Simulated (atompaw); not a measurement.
**Lithium: generating and testing a PAW (atompaw) potential**

Do these settings give a usable potential? It is generated, then checked for scattering, ghosts and hardness.

Program: atompaw 4.2.0.5. Reference atom: PBE, scalar-relativistic, spherical and spin-unpolarised. All values are calculated.

### Step 1. The design

The settings as typed:

| Quantity | Value |
| --- | --- |
| element | lithium (Li, Z = 3) |
| type | PAW |
| frozen core | none |
| valence charge | 3 |
| reference configuration | 1s2 2s1 2p0 |
| partial waves | 1s (bound): rc 0.55 bohr; 2s (bound): rc 1.00 bohr; 2p (bound, empty): rc 3.00 bohr; 2p channel at 0.3 Ry: rc 3.00 bohr |
| local potential | vpsmatchnc scheme with l = 2 at 0 Ry, radius 3.00 bohr |
| core correction | not asked for |
| augmentation charge | sinc compensation charge, radius 2.35 bohr; PAW radius 3.00 bohr; waves and projectors: custom rrkj vanderbiltortho |

The outer shells as boxes (Hund's rule for the drawing; the calculation is spin-unpolarised):

```
1s [↑↓]
2s [↑ ]
2p [  ][  ][  ]
```

An earlier all-electron run gives the scale for the radii.

All-electron outer shells of the reference configuration (PBE, scalar-relativistic, ld1.x):

| shell | level (eV) | outermost node (bohr) | outermost maximum (bohr) |
| --- | --- | --- | --- |
| 1s | -51.85 | – | 0.36 |
| 2s | -2.87 | 0.83 | 3.12 |
| 2p | -1.09 | – | 3.81 |

### Step 2. Generation

Li.input

```
Li 3
GGA-PBE scalarrelativistic loggrid 1500 logderivrange -6 5 276
2 2 0 0 0 0
2 0 1
2 1 0
0 0 0
v
v
v
1
3.00 2.35 3.00 2.20
n
y
0.3
n
custom rrkj vanderbiltortho sinc
2 0 vpsmatchnc
0.55
1.00
3.00
3.00
PWSCFOUT
UPFDX 0.0125d0 UPFXMIN -7.d0 UPFZMESH 3.d0
END
```

Started as:

```console
$ atompaw < Li.input > Li.log
```

What the program wrote to the file Li (summary file):

```text
 Completed calculations for Li (AE)

 Exchange-correlation type: GGA, Perdew-Burke-Ernzerhof

 Radial integration grid is logarithmic 
 r0 =   2.3230853E-03 h =   6.9692560E-03   n =      1500 rmax =   8.0000000E+01

 Scalar relativistic calculation

 AEatom converged in  20 iterations
   nz     =   3.00
   delta  =       3.632946259301E-17

 All Electron Orbital energies:         
  n  l      occupancy      energy
  1  0      2.0000000E+00 -3.8112491E+00
  2  0      1.0000000E+00 -2.1124894E-01
  2  1      0.0000000E+00 -8.0103356E-02

 Total energy
   Total                    :      -14.90439578696278

 ---
 Completed calculations for Li (SC)

 Exchange-correlation type: GGA, Perdew-Burke-Ernzerhof

 Radial integration grid is logarithmic 
 r0 =   2.3230853E-03 h =   6.9692560E-03   n =      1500 rmax =   8.0000000E+01

 Scalar relativistic calculation

 SCatom converged in   1 iterations
   nz     =   3.00
   delta  =       7.808098085922E-19

 Valence Electron Orbital energies:         
  n  l      occupancy      energy
   1  0      2.0000000E+00 -3.8112491E+00
   2  0      1.0000000E+00 -2.1124894E-01
   2  1      0.0000000E+00 -8.0103356E-02

 Total energy
   Total                    :      -14.90439578661853
   Valence                  :      -14.90439578661853

 PAW parameters: 
       lmax =            1
         rc =    3.0004496019213001     
        irc =         1029
   rc_shape =    2.3504910837878472     
    rc_vloc =    3.0004496019213001     
    rc_core =    2.2074477734915305     
   Vloc: VPS match (norm-conservation) with l= 2;e=   0.0000E+00
   Projector type: RRKJ pseudization + Vanderbilt ortho.
   Sinc^2 compensation charge shape zeroed at   2.3505E+00

 Number of basis functions     4
 No.   n  nodes  l      Energy         Cp coeff         Occ
  1    1    0    0   -0.3811249E+01 -0.1679401E+01  0.2000000E+01
  2    2    1    0   -0.2112489E+00 -0.5728046E+02  0.1000000E+01
  3    2    0    1   -0.8010336E-01  0.8429875E+04  0.0000000E+00
  4  999    1    1    0.3000000E+00  0.3939446E+03  0.0000000E+00

 Eigenvalues of overlap operator (in the basis of projectors):
    1        4.29895713E-01
    2        2.05855219E+00
    3        1.07099912E+03
    4        4.65000463E+04

 Orbital leakage outside PAW augmentation regions
   orb  is_core?  %out_of_sphere
   1 0    F           0.01
   2 0    F          67.18
   2 1    F          79.62

 Summary of PAW energies
   Total valence energy     :    -14.90439599749383
   Smooth energy            :      7.19744792723031
   One center               :    -22.10184392472413
   Smooth kinetic           :     11.75455474508107
   Vloc energy              :     -2.72965218087297
   Smooth exch-corr         :     -3.19711359579622
   One-center xc            :     -0.37689994886298
```

Run time: 0.6 s. Hardware: 1 thread of Intel Xeon Platinum 8375C at 2.90GHz, shared host.

All-electron and pseudo partial waves u(r) = r·R(r), from the program's wave files:

```tsv
r (bohr)	1s AE	1s PS	2s AE	2s PS
0.115	0.7588	0.5908	-0.1319	-0.1029
0.231	1.0870	1.0026	-0.1830	-0.1772
0.346	1.1768	1.1633	-0.1852	-0.2046
0.462	1.1433	1.1438	-0.1591	-0.1862
0.577	1.0503	1.0503	-0.1171	-0.1370
0.692	0.9328	0.9328	-0.0668	-0.0754
0.808	0.8094	0.8094	-0.0124	-0.0141
0.923	0.6923	0.6923	0.0422	0.0422
1.038	0.5857	0.5857	0.0955	0.0955
1.154	0.4907	0.4907	0.1467	0.1467
1.269	0.4090	0.4090	0.1942	0.1942
1.385	0.3385	0.3385	0.2385	0.2385
1.500	0.2793	0.2793	0.2785	0.2785
1.615	0.2294	0.2294	0.3147	0.3147
1.731	0.1875	0.1875	0.3474	0.3474
1.846	0.1532	0.1532	0.3767	0.3767
1.962	0.1249	0.1249	0.4034	0.4034
2.077	0.1018	0.1018	0.4271	0.4271
2.192	0.0830	0.0830	0.4477	0.4477
2.308	0.0674	0.0674	0.4656	0.4656
2.423	0.0548	0.0548	0.4805	0.4805
2.538	0.0445	0.0445	0.4928	0.4928
2.654	0.0361	0.0361	0.5026	0.5026
2.769	0.0293	0.0293	0.5099	0.5099
2.885	0.0237	0.0237	0.5151	0.5151
3.000	0.0192	0.0192	0.5182	0.5182
```

### Step 3. Logarithmic derivatives

Taken from the files of the generation run. The phase is arctan(r·u′/u) with u = r·R, unwrapped, with energies in Ry. A pole is an energy at which the radial function vanishes at the test radius. The pseudo phase is shifted by a multiple of π to meet the all-electron one at the reference energy. Levels narrower than the energy grid can be missing from the poles. The last column is the largest difference on the grid between −1 and +1 Ry.

| channel | radius (bohr) | reference (Ry) | poles AE | poles PS | window around the reference with phases within 0.05 rad (Ry) | largest difference near zero (rad) |
| --- | --- | --- | --- | --- | --- | --- |
| s | 3.00 | -0.21 | -3.82, 1.01 | -3.82, 1.00 | below 2.6 | 0.001 |
| p | 3.00 | -0.08 | 0.94, 4.67 | 0.95, 2.44 | below 1.8 | 0.002 |

Phases (rad) along the scan:

```tsv
E (Ry)	p AE	p PS	s AE	s PS
-6.00	1.432	1.435	1.429	1.429
-5.52	1.426	1.429	1.423	1.423
-5.04	1.419	1.422	1.415	1.415
-4.56	1.411	1.414	1.406	1.406
-4.08	1.402	1.404	1.394	1.394
-3.60	1.390	1.392	-1.757	-1.757
-3.12	1.376	1.378	-1.775	-1.775
-2.64	1.357	1.359	-1.796	-1.796
-2.16	1.333	1.335	-1.827	-1.827
-1.68	1.297	1.298	-1.872	-1.872
-1.20	1.239	1.240	-1.953	-1.953
-0.72	1.124	1.125	-2.143	-2.143
-0.24	0.756	0.756	-2.936	-2.936
0.24	-0.840	-0.840	-4.297	-4.297
0.72	-1.468	-1.467	-4.625	-4.625
1.20	-1.659	-1.653	-4.758	-4.759
1.68	-1.825	-1.798	-4.860	-4.863
2.16	-2.201	-2.061	-4.993	-5.002
2.64	-3.722	-5.371	-5.307	-5.357
3.12	-4.397	-6.669	-6.585	-6.776
3.60	-4.567	-7.351	-7.446	-7.499
4.08	-4.649	-7.561	-7.655	-7.681
4.56	-4.702	-7.658	-7.746	-7.765
```

### Step 4. Plane-wave convergence, by spherical Bessel functions

A separate test, outside the generator: the pseudo-atom's Hamiltonian at the reference potential is diagonalised in spherical Bessel functions j_l(qr) that vanish at 20 bohr, with q² up to the cutoff.

All-electron valence levels (Ry): 1s -3.8112, 2s -0.2112, 2p -0.0801. The lowest levels of each channel (Ry) by cutoff; the last column sums, over occupied levels, occupation times the distance from the level at 400 Ry. A positive value at high cutoff is not a bound level.

```tsv
cutoff (Ry)	s #1	s #2	p #1	d #1	f #1	Σ f·Δε (mRy)
8	-2.0413	-0.1397	-0.0800	0.0439	0.0982	3611.3
15	-2.4898	-0.1606	-0.0801	0.0439	0.0982	2693.4
30	-3.0345	-0.1858	-0.0801	0.0439	0.0982	1578.8
45	-3.4232	-0.2021	-0.0801	0.0439	0.0982	785.1
70	-3.7059	-0.2106	-0.0801	0.0439	0.0982	211.2
100	-3.7843	-0.2112	-0.0801	0.0439	0.0982	53.8
140	-3.8080	-0.2112	-0.0801	0.0439	0.0982	6.5
160	-3.8101	-0.2112	-0.0801	0.0439	0.0982	2.1
180	-3.8108	-0.2112	-0.0801	0.0439	0.0982	0.7
230	-3.8110	-0.2112	-0.0801	0.0439	0.0982	0.4
400	-3.8112	-0.2112	-0.0801	0.0439	0.0982	0.0
```

The sum stays within 10 mRy from 140 Ry and within 1 mRy from 180 Ry. The sum leaves out empty levels, which can need more. Ghost test: no level below the all-electron spectrum of its channel (s, p, d, f tested).

### Step 5. Summary of results

| quantity | value |
| --- | --- |
| cutoffs for 10 and 1 mRy, occupied levels | 140 Ry and 180 Ry |
| bound ghosts | none found |
| largest phase difference near zero energy, channels read | 0.002 rad |
| lowest eigenvalue of the overlap (Bessel basis) | 0.786 (s) |
| share of valence orbitals outside the PAW sphere | 1s 0 %, 2s 67 %, 2p 80 % |
| UPF file | written |

In words: The potential is very hard: the looser tolerance needs 140 Ry. The slowest occupied level is 1s: taken alone it needs 180 Ry to come within 1 mRy, against 70 Ry for 2s. No bound ghost shows below the valence levels. Near zero energy the phases of the channels with partial waves agree within 0.002 rad. All of this concerns the isolated atom, not yet a solid.
